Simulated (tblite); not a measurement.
# C6H8BFO2: the cost of one run

Programs: tblite 0.8.0 and PySCF 2.14.0, with density-fitted response routines of our own. Each step states its level of theory. These are calculated values for one molecule in the gas phase, unless marked as measured. Atoms count from 0, in the outputs and in this text.

### Step 1. The starting structure

18 atoms, charge 0, multiplicity 1; geometry from: force field or distance geometry start.

Bonds of the start (Å): C0–O1 1.38, O1–C2 1.34, C2–C3 1.47, C3–C4 1.36, C4–C5 1.40, C5–O6 1.30, O6–C7 1.30, C7–B8 1.57, B8–F9 1.46, C7–C3 1.40, C0–H10 1.13, C0–H11 1.13, C0–H12 1.11, C2–H13 1.12, C2–H14 1.14, C4–H15 1.07, C5–H16 1.09, B8–H17 1.19.

### Step 2. Geometry optimisation with GFN2-xTB

Job settings and geometry (Å):

```
{"job": {"kind": "relax", "xc": "GFN2-xTB", "basis": "xTB"}, "charge": 0, "multiplicity": 1}
C      2.662000    -0.169500     0.307200
O      1.878900    -0.783500    -0.656100
C      0.579100    -0.996000    -0.408500
C     -0.316900     0.160700    -0.263000
C     -0.159400     1.507100    -0.384700
C     -1.379900     2.152500    -0.127300
O     -2.210600     1.189700     0.156100
C     -1.661500     0.011300     0.107900
B     -2.427800    -1.326200     0.395300
F     -3.149200    -2.037400    -0.652400
H      3.712200    -0.096600    -0.094300
H      2.669600    -0.739300     1.282700
H      2.372100     0.885900     0.479000
H      0.381500    -1.658800     0.472600
H      0.172500    -1.571100    -1.299500
H      0.716800     2.056700    -0.654700
H     -1.566600     3.226800    -0.148200
H     -2.281700    -1.806000     1.476200
```

Launch:

```sh
OMP_NUM_THREADS=1 python probes_run.py task.json out
```

One launch serves the whole session: the jobs run in the order shown.

**Question.** How long does this first job take on 1 thread of Arm Neoverse V1, shared host?

About 1.3 s.
